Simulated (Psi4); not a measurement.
# CCSD/def2-TZVPPD run of BrCl (bromine chloride)

What is the vertical electron affinity of BrCl (bromine chloride) at CCSD/def2-TZVPPD? 

The calculation is run with Psi4 1.11.

1 further run of the same task is left out (set aside as unsound or not needed).

### 1 Starting point

BrCl: 2 atoms, total charge 0, spin state singlet. SMILES: `ClBr`. The bond length is the measured one.

Bond lengths: Cl1–Br2 2.136 Å.

### 2 A single-point energy at CCSD/def2-TZVPPD

File job.in:

```
memory 1600 mb

molecule m {
  Cl     0.000000     0.000000     0.000000
  Br     0.000000     0.000000     2.136065
  symmetry c1
}

set globals {
  basis           def2-TZVPPD
  puream          true
  e_convergence   1e-09
  d_convergence   1e-08
  scf_type        pk
  num_frozen_docc 14
}

E, wfn = energy('ccsd', return_wfn=True)
```

Run with:

```bash
$ psi4 -i job.in -o job.out -n 1
```

job.out:

```text
Psi4 1.11 release

   => Loading Basis Set <=

    Name: DEF2-TZVPPD
    Role: ORBITAL
    Keyword: BASIS

         ---------------------------------------------------------
                                   SCF
                              RHF Reference
                        1 Threads,   1525 MiB Core
         ---------------------------------------------------------

  ==> Geometry <==

    Molecular point group: c1
    Full point group: C_inf_v

    Geometry (in Angstrom), charge = 0, multiplicity = 1:

       Center              X                  Y                   Z               Mass
    ------------   -----------------  -----------------  -----------------  -----------------
         CL           0.000000000000     0.000000000000    -1.480190163513    34.968852682000
         BR           0.000000000000     0.000000000000     0.655874836487    78.918337600000

  Running in c1 symmetry.

  Rotational constants: A = ************  B =      0.15247  C =      0.15247 [cm^-1]
  Rotational constants: A = ************  B =   4570.92229  C =   4570.92229 [MHz]
  Nuclear repulsion =  147.402087646513593

  Charge       = 0
  Multiplicity = 1
  Electrons    = 52
  Nalpha       = 26
  Nbeta        = 26

  ==> Algorithm <==

  SCF Algorithm Type is PK.
  DIIS enabled.
  MOM disabled.
  Fractional occupation disabled.
  Guess Type is SAD.
  Energy threshold   = 1.00e-09
  Density threshold  = 1.00e-08
  Integral threshold = 1.00e-12

  ==> Primary Basis <==

  Basis Set: DEF2-TZVPPD
    Blend: DEF2-TZVPPD
    Number of shells: 36
    Number of basis functions: 108
    Number of Cartesian functions: 123
    Spherical Harmonics?: true
    Max angular momentum: 3

  ==> Integral Setup <==

  Using in-core PK algorithm.
   Calculation information:
      Number of atoms:                   2
      Number of AO shells:              36
      Number of primitives:             72
      Number of atomic orbitals:       123
      Number of basis functions:       108

      Integral cutoff                 1.00e-12
      Number of threads:                 1

  Performing in-core PK
  Using 34650882 doubles for integral storage.
  We computed 203359 shell quartets total.
  Whereas there are 222111 unique shell quartets.

  ==> DiskJK: Disk-Based J/K Matrices <==

    J tasked:                  Yes
    K tasked:                  Yes
    wK tasked:                  No
    Memory [MiB]:             1144
    Schwarz Cutoff:          1E-12

  Minimum eigenvalue in the overlap matrix is 1.8434694333E-03.
  Reciprocal condition number of the overlap matrix is 4.0091818033E-04.
    Using symmetric orthogonalization.

  ==> Pre-Iterations <==

  SCF Guess: Superposition of Atomic Densities via on-the-fly atomic UHF (no occupation information).

   -------------------------
    Irrep   Nso     Nmo
   -------------------------
     A        108     108
   -------------------------
    Total     108     108
   -------------------------

  ==> Iterations <==

                        Total Energy        Delta E     RMS |[F,P]|

   @RHF iter SAD: -3029.99989071614891   -3.03000e+03   0.00000e+00
   @RHF iter   1: -3031.71907515750036   -1.71918e+00   1.08440e-02 ADIIS/DIIS
   @RHF iter   2: -3031.85355315237621   -1.34478e-01   5.78381e-03 ADIIS/DIIS
   @RHF iter   3: -3031.90307579508863   -4.95226e-02   3.23643e-04 ADIIS/DIIS
   @RHF iter   4: -3031.90354370836076   -4.67913e-04   8.79451e-05 DIIS
   @RHF iter   5: -3031.90361406660531   -7.03582e-05   2.01155e-05 DIIS
   @RHF iter   6: -3031.90362203699169   -7.97039e-06   5.57065e-06 DIIS
   @RHF iter   7: -3031.90362246081031   -4.23819e-07   1.59255e-06 DIIS
   @RHF iter   8: -3031.90362252034947   -5.95392e-08   6.42535e-07 DIIS
   @RHF iter   9: -3031.90362252709383   -6.74436e-09   1.53461e-07 DIIS
   @RHF iter  10: -3031.90362252744353   -3.49701e-10   2.07555e-08 DIIS
   @RHF iter  11: -3031.90362252745081   -7.27596e-12   2.98639e-09 DIIS
  Energy and wave function converged.

  ==> Post-Iterations <==

    Orbital Energies [Eh]
    ---------------------

    Doubly Occupied:

       1A   -490.080117     2A   -104.883795     3A    -65.220788
       4A    -58.576757     5A    -58.574156     6A    -58.574156
       7A    -10.609135     8A     -9.892749     9A     -8.075963
      10A     -8.073716    11A     -8.073716    12A     -7.507115
      13A     -7.495842    14A     -7.495842    15A     -3.250900
      16A     -3.245549    17A     -3.245549    18A     -3.231258
      19A     -3.231258    20A     -1.165950    21A     -0.975506
      22A     -0.566238    23A     -0.539834    24A     -0.539834
      25A     -0.422210    26A     -0.422210

    Virtual:

      27A      0.008004    28A      0.075621    29A      0.079394
      30A      0.079394    31A      0.086238    32A      0.113204
      33A      0.113204    34A      0.125754    35A      0.201649
      36A      0.201649    37A      0.247994    38A      0.247994
      39A      0.257498    40A      0.289666    41A      0.317076
      42A      0.317076    43A      0.336343    44A      0.364691
      45A      0.364691    46A      0.463957    47A      0.463957
      48A      0.555623    49A      0.574105    50A      0.574105
      51A      0.579169    52A      0.579169    53A      0.637062
      54A      0.694061    55A      0.694061    56A      0.782158
      57A      0.782158    58A      0.820288    59A      0.852071
      60A      0.852071    61A      0.887931    62A      1.032075
      63A      1.395709    64A      1.671825    65A      1.674303
      66A      1.674303    67A      1.725212    68A      1.725212
      69A      1.748899    70A      1.748899    71A      1.784034
      72A      1.784034    73A      1.831938    74A      1.831938
      75A      1.933531    76A      1.933531    77A      1.960060
      78A      2.189737    79A      2.218164    80A      2.218164
      81A      2.251850    82A      2.251850    83A      2.347255
      84A      2.386291    85A      2.386291    86A      2.405448
      87A      2.405448    88A      2.616394    89A      2.616394
      90A      2.716424    91A      2.741859    92A      2.741859
      93A      3.505708    94A      4.536047    95A      4.536047
      96A      4.552245    97A      4.552245    98A      4.814669
      99A      8.036023   100A      8.703567   101A      8.703567
     102A      8.736734   103A      8.736734   104A      8.807986
     105A     11.522063   106A     11.522063   107A     11.837775
     108A     25.712962

    Final Occupation by Irrep:
              A
    DOCC [    26 ]
    NA   [    26 ]
    NB   [    26 ]

  @RHF Final Energy: -3031.90362252745081

   => Energetics <=

    Nuclear Repulsion Energy =            147.4020876465135927
    One-Electron Energy =               -4510.6711359219971200
    Two-Electron Energy =                1331.3654257480325214
    Total Energy =                      -3031.9036225274508070

Computation Completed

Properties will be evaluated at   0.000000,   0.000000,   0.000000 [a0]

Properties computed using the SCF density matrix

 Multipole Moments:

 ------------------------------------------------------------------------------------
     Multipole            Electronic (a.u.)      Nuclear  (a.u.)        Total (a.u.)
 ------------------------------------------------------------------------------------

 L = 1.  Multiply by 2.5417464519 to convert [e a0] to [Debye]
 Dipole X            :          0.0000000            0.0000000            0.0000000
 Dipole Y            :         -0.0000000            0.0000000           -0.0000000
 Dipole Z            :          4.3671776           -4.1717849            0.1953927
 Magnitude           :                                                    0.1953927

 ------------------------------------------------------------------------------------

	total time  =          2 seconds =       0.03 minutes
 MINTS: Wrapper to libmints.

   Calculation information:
      Number of threads:                 1
      Number of atoms:                   2
      Number of AO shells:              36
      Number of SO shells:              36
      Number of primitives:             72
      Number of atomic orbitals:       123
      Number of basis functions:       108

      Number of irreps:                  1
      Integral cutoff                 1.00e-12
      Number of functions per irrep: [ 108 ]

 OEINTS: Overlap, kinetic, potential, dipole, and quadrupole integrals
         stored in file 35.

      Computing two-electron integrals...done
      Computed 3318530 non-zero two-electron integrals.
        Stored in file 33.

	Wfn Parameters:
	--------------------
	Wavefunction         = CCSD
	Number of irreps     = 1
	Number of MOs        = 108
	Number of active MOs = 94
	AO-Basis             = NONE
	Semicanonical        = false
	Reference            = RHF
	Print Level          = 1

	IRREP	# MOs	# FZDC	# DOCC	# SOCC	# VIRT	# FZVR
	-----	-----	------	------	------	------	------
	 A	   108	    14	    12	    0	    82	    0
	Transforming integrals...
	IWL integrals will be deleted.
	(OO|OO)...
	Presorting SO-basis two-electron integrals.
	Sorting File: SO Ints (nn|nn) nbuckets = 1
	Constructing frozen core operators
	Starting first half-transformation.
	Sorting half-transformed integrals.
	First half integral transformation complete.
	Starting second half-transformation.
	Two-electron integral transformation complete.
	(OO|OV)...
	Starting second half-transformation.
	Two-electron integral transformation complete.
	(OO|VV)...
	Starting second half-transformation.
	Two-electron integral transformation complete.
	(OV|OO)...
	Starting first half-transformation.
	Sorting half-transformed integrals.
	First half integral transformation complete.
	Starting second half-transformation.
	Two-electron integral transformation complete.
	(OV|OV)...
	Starting second half-transformation.
	Two-electron integral transformation complete.
	(OV|VV)...
	Starting second half-transformation.
	Two-electron integral transformation complete.
	(VV|OO)...
	Starting first half-transformation.
	Sorting half-transformed integrals.
	First half integral transformation complete.
	Starting second half-transformation.
	Two-electron integral transformation complete.
	(VV|OV)...
	Starting second half-transformation.
	Two-electron integral transformation complete.
	(VV|VV)...
	Starting second half-transformation.
	Two-electron integral transformation complete.
	Frozen core energy     =  -2979.64284019659317

	Size of irrep 0 of <ab|cd> integrals:     45.212 (MW) /    361.697 (MB)
	Total:                                    45.212 (MW) /    361.697 (MB)

	Size of irrep 0 of <ia|bc> integrals:      6.616 (MW) /     52.931 (MB)
	Total:                                     6.616 (MW) /     52.931 (MB)

	Size of irrep 0 of tijab amplitudes:       0.968 (MW) /      7.746 (MB)
	Total:                                     0.968 (MW) /      7.746 (MB)

	Nuclear Rep. energy          =    147.40208764651359
	SCF energy                   =  -3031.90362252745081
	One-electron energy          =   -357.65314650020173
	Two-electron energy          =    157.99027652282876
	Reference energy             =  -3031.90362252745263

	total time  =          6 seconds =       0.10 minutes
            **************************
            *                        *
            *        CCENERGY        *
            *                        *
            **************************

    Nuclear Rep. energy (wfn)     =  147.402087646513593
    SCF energy          (wfn)     = -3031.903622527450807
    Reference energy    (file100) = -3031.903622527452626

    Input parameters:
    -----------------
    Wave function   =     CCSD
    Reference wfn   =     RHF
    Brueckner       =     No
    Memory (Mbytes) =     1600.0
    Maxiter         =     50
    R_Convergence   =     1.0e-07
    E_Convergence   =     1.0e-09
    Restart         =     Yes
    DIIS            =     Yes
    AO Basis        =     NONE
    ABCD            =     NEW
    Cache Level     =     2
    Cache Type      =     LOW
    Print Level     =     1
    Num. of threads =     1
    # Amps to Print =     10
    Print MP2 Amps? =     No
    Analyze T2 Amps =     No
    Print Pair Ener =     No
    Local CC        =     No
    SCS-MP2         =     False
    SCSN-MP2        =     False
    SCS-CCSD        =     False

MP2 correlation energy -0.4662730794005067
                Solving CC Amplitude Equations
                ------------------------------
  Iter             Energy              RMS        T1Diag      D1Diag    New D1Diag    D2Diag
  ----     ---------------------    ---------   ----------  ----------  ----------   --------
     0        -0.466273079400507    0.000e+00    0.000000    0.000000    0.000000    0.153626
     1        -0.476040249174798    5.518e-02    0.005793    0.016359    0.016359    0.160395
     2        -0.487789467314441    1.828e-02    0.006295    0.019010    0.019010    0.169885
     3        -0.488513482872351    5.846e-03    0.007024    0.021575    0.021575    0.172808
     4        -0.488377657980430    1.661e-03    0.007145    0.022129    0.022129    0.174080
     5        -0.488431728902783    5.003e-04    0.007178    0.022304    0.022304    0.174334
     6        -0.488426431916561    1.822e-04    0.007184    0.022332    0.022332    0.174352
     7        -0.488424583498721    5.762e-05    0.007184    0.022334    0.022334    0.174350
     8        -0.488425849668420    1.836e-05    0.007183    0.022332    0.022332    0.174351
     9        -0.488425817304063    4.979e-06    0.007183    0.022331    0.022331    0.174351
    10        -0.488425676930300    1.487e-06    0.007183    0.022331    0.022331    0.174351
    11        -0.488425732768540    5.238e-07    0.007183    0.022330    0.022330    0.174351
    12        -0.488425725932335    1.605e-07    0.007183    0.022330    0.022330    0.174351
    13        -0.488425732400642    5.544e-08    0.007183    0.022330    0.022330    0.174351
    14        -0.488425733216137    1.525e-08    0.007183    0.022330    0.022330    0.174351
    15        -0.488425733054422    5.246e-09    0.007183    0.022330    0.022330    0.174351

    Iterations converged.

    Largest TIA Amplitudes:
              7  26        -0.0130447780
              7  31         0.0089816093
              6  34         0.0086122058
              8  11         0.0079112765
              9  10        -0.0079112765
              7   7         0.0070299245
              6   0         0.0069245287
              7  34         0.0060508985
              7  16         0.0054276154
              8  22        -0.0051014695

    Largest TIjAb Amplitudes:
      7   7   0   0        -0.0738820477
      7   7   0   1        -0.0416861248
      7   7   1   0        -0.0416861248
     10  10   0   0        -0.0246464962
     11  11   0   0        -0.0246464962
      7   7   1   1        -0.0242422792
      7   7   0  12         0.0197284384
      7   7  12   0         0.0197284384
      6   6   0   0        -0.0177444803
     10  10  24  24        -0.0174779810

    SCF energy       (wfn)                    = -3031.903622527450807
    Reference energy (file100)                = -3031.903622527452626

    Opposite-spin MP2 correlation energy      =   -0.335280851464291
    Same-spin MP2 correlation energy          =   -0.130992227936216
    Singles MP2 correlation energy            =   -0.000000000000000
    MP2 correlation energy                    =   -0.466273079400507
      * MP2 total energy                      = -3032.369895606853333

    Opposite-spin CCSD correlation energy     =   -0.366342539737813
    Same-spin CCSD correlation energy         =   -0.122083193316609
    Singles CCSD correlation energy           =    0.000000000000000
    CCSD correlation energy                   =   -0.488425733054422
      * CCSD total energy                     = -3032.392048260507181

    Psi4 run time: 0:00:23.15
```

It took 25 s on 1 thread of Intel Xeon 6975P-C (Granite Rapids), shared host; peak memory 1 GiB.

(Continued in part 2 of 2.)
